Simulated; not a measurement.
The first iterations of a band of a periodic cell of 26 atoms, Ti₄ClO₈ (surface TiO2(110), adsorbate Cl2).

These are results of DFT PBEsol, scalar-relativistic, plane waves, PAW, not measurements. Settings: PAW set soft_1, cutoff 420 eV, k mesh 2x2x1, gaussian smearing 0.02 eV, no spin polarisation.

* movable images: 7
* climbing image: yes
* spring: 5.0 eV/Å²
* optimiser: quadratic models (default)
* start path: IDPP
* force threshold: 0.05 eV/Å
* iteration limit: 13
* end points: relaxed
* atoms held: 1, 2, 4, 5, 6, 13, 14, 16, 17, 18

Initial state:

```xyz
26
Lattice="6.5205 0.0000 0.0000 0.0000 5.9464 0.0000 0.0000 0.0000 16.2510" Properties=species:S:1:pos:R:3
Ti 0.000 0.000 1.000
Ti 3.260 1.487 1.000
O -0.005 0.009 2.745
O 1.270 1.487 1.000
O 3.260 0.000 2.270
O 5.251 1.487 1.000
Ti 3.238 0.002 4.499
Ti -0.030 1.492 4.345
O 3.266 -0.182 6.214
O 4.526 1.511 4.235
O 6.513 -0.006 5.355
O 1.986 1.521 4.272
Ti 0.000 2.973 1.000
Ti 3.260 4.460 1.000
O -0.003 2.963 2.743
O 1.270 4.460 1.000
O 3.260 2.973 2.270
O 5.251 4.460 1.000
Ti 3.247 2.986 4.323
Ti 0.002 4.460 4.320
O 3.188 3.114 6.292
O 4.528 4.424 4.205
O 6.510 2.982 5.361
O 1.967 4.436 4.157
Cl 3.939 4.179 7.187
Cl 4.907 2.770 8.561
```

Final state:

```xyz
26
Lattice="6.5205 0.0000 0.0000 0.0000 5.9464 0.0000 0.0000 0.0000 16.2510" Properties=species:S:1:pos:R:3
Ti 0.000 0.000 1.000
Ti 3.260 1.487 1.000
O -0.002 0.000 2.758
O 1.270 1.487 1.000
O 3.260 0.000 2.270
O 5.251 1.487 1.000
Ti 3.311 0.000 4.584
Ti 0.044 1.558 4.255
O 3.383 0.000 6.209
O 4.585 1.540 4.190
O 6.416 0.000 5.477
O 1.932 1.498 4.244
Ti 0.000 2.973 1.000
Ti 3.260 4.460 1.000
O 0.020 2.973 2.774
O 1.270 4.460 1.000
O 3.260 2.973 2.270
O 5.251 4.460 1.000
Ti 3.309 2.973 4.423
Ti 0.044 4.388 4.255
O 3.294 2.973 6.233
O 4.585 4.406 4.189
O 6.533 2.973 5.348
O 1.932 4.448 4.244
Cl 6.958 5.946 7.046
Cl 4.268 2.971 7.525
```

| iteration | highest image above the first end (eV) | largest band force component (eV/Å) |
| --- | --- | --- |
| 1 | 3.950 | 3.408 |
| 2 | 2.891 | 2.905 |
| 3 | 2.314 | 4.015 |
| 4 | 2.034 | 1.521 |

Task: Does the band converge within its limit, and where does its top end?

Result: It did not converge within its limit. It ended after 13 iterations with the highest image 1.790 eV above the first end. The band didn't meet its force threshold, so its energies are provisional: the largest band force was still 0.90 eV/Å, and over the last iterations the top moved between 1.76 and 1.79 eV. Inner images lie below an end point, which means an intermediate or an end that isn't the lowest structure nearby. Limits of this set-up: coarse k mesh, thin slab, slab without dipole correction, no dispersion correction for a molecule that may bind weakly, PAW files made for another functional.

Time of the run: 31 min on 2 threads of Arm Neoverse V2 (shared host), peak memory 2.2 GiB.
